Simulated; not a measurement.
# CdOs3: one candidate structure, part 4 of 4

Where does CdOs3 go from the start given, Ni3Sn (D0_19) type (P6_3/mmc, No. 194)?

DFT PBE, scalar-relativistic, plane waves, PAW. Earlier steps stand in the parts before.

## Step 5: The same system, input altered

input.yaml reads:

```yaml
crystal:
  lattice:
    - [5.6498400607, 0.0, 0.0]
    - [-2.8249200304, 4.8929050199, 0.0]
    - [0.0, 0.0, 4.4706522043]
  atoms:
    - { symbol: Cd, position: [0.3333333333, 0.6666666667, 0.25] }
    - { symbol: Cd, position: [0.6666666667, 0.3333333333, 0.75] }
    - { symbol: Os, position: [0.8337158703, 0.6674317406, 0.25] }
    - { symbol: Os, position: [0.1662841297, 0.8337158703, 0.75] }
    - { symbol: Os, position: [0.3325682594, 0.1662841297, 0.25] }
    - { symbol: Os, position: [0.1662841297, 0.3325682594, 0.75] }
    - { symbol: Os, position: [0.8337158703, 0.1662841297, 0.25] }
    - { symbol: Os, position: [0.6674317406, 0.8337158703, 0.75] }
basis:
  ecutwfc: 420
kpoints:
  mp_grid: { grid: [12, 12, 8] }
hamiltonian:
  xc: pbe
scf:
  occupations: { method: gaussian, width: 0.1 }
  convergence: { dr2_threshold: 1.0e-20 }
  max_iter: 60
output:
  forces: true
  eigenvalues: true
  stress: true
relax:
  adjacent_minimum: "off"
  f_tol: 0.01
  max_steps: 80
  cell: { stress_tol: 0.05 }
```

On the command line:

```bash
$ dft run input.yaml --threads 1 --pin off --max-ram 2560MiB --backend cpu --events-out ev --progress --plain --runs-dir out
```

The program printed (excerpt; [...] marks lines left out):

```text
Warning: RAYON_NUM_THREADS=1 ignored (pool sized by the plan → 1); use --threads N
[...]
Pseudopotentials: kind: paw
Pseudopotential: Cd, paw, valence charge 20, recommended cutoff 420 eV (normal), Cd.paw
Pseudopotential: Os, paw, valence charge 16, recommended cutoff 420 eV (normal), Os.paw
Functional definition: PBE
[...]
Crystal: 8 atoms, lattice volume = 123.587 Å³
[...]
    - { symbol: Cd, position: [0.6666666666666667, 0.3333333333333333, 0.75] }
    - { symbol: Os, position: [0.8329772066815451, 0.6659544133630899, 0.24999999999999997] }
    - { symbol: Os, position: [0.16702279331845502, 0.8329772066815452, 0.75] }
    - { symbol: Os, position: [0.33404558663691003, 0.167022793318455, 0.24999999999999997] }
    - { symbol: Os, position: [0.167022793318455, 0.33404558663691, 0.75] }
    - { symbol: Os, position: [0.832977206681545, 0.16702279331845496, 0.24999999999999997] }
    - { symbol: Os, position: [0.66595441336309, 0.8329772066815451, 0.75] }
```

It took 3.7 min on 1 thread of Intel Xeon 6975P-C (Granite Rapids), shared host; peak memory 0.89 GiB.

## Step 6: A look at that input

The program finished normally. Convergence says nothing about whether the input makes sense.

In the input, scf.convergence.dr2_threshold is 1.0e-20. What could go wrong: threshold needlessly tight. No harm here: the energy lies within 1 meV an atom of the sound run's.

To undo it: delete scf.convergence.dr2_threshold (the default then holds).

```csv
run,ending,energy change,pressure (GPa),gap (eV),force (eV/Å),cycles,time
step 4,converged,0,0.0,0.00,0.00,-,2.4 min
altered,converged,0.0 meV/atom,0.0,0.00,0.00,-,3.7 min
```

With the changed convergence setting the energy agrees within 0.5 meV/atom.

## Step 7: Results

What follows sums up all 4 parts.

Formation energies count from the elements, computed with the same settings in runs not shown here.

Rows marked E are candidates relaxed earlier by the same steps.

| candidate | start | space group at the end | atoms | volume (Å³/atom) | energy above the lowest (meV/atom) | gap on the mesh (eV) | formation energy (eV/atom) |
| --- | --- | --- | --- | --- | --- | --- | --- |
| A | Ni3Sn (D0_19) type (P6_3/mmc, No. 194) | P6_3/mmc | 8 | 15.44 | 0.0 | 0.00 | +0.798 |
| E1 | Cu3Au (L1_2) type (Pm-3m, No. 221) | Pm-3m | 4 | 15.51 | 108.0 | 0.00 | +0.906 |

A (P6_3/mmc) is lowest, 108 meV/atom under E1. Other structures, not tried here, may lie lower. The lowest formation energy here, +0.80 eV/atom, is positive, so the elements lie lower than the structures tried; another structure of the compound can lie lower. The runs treat Os without spin-orbit coupling.
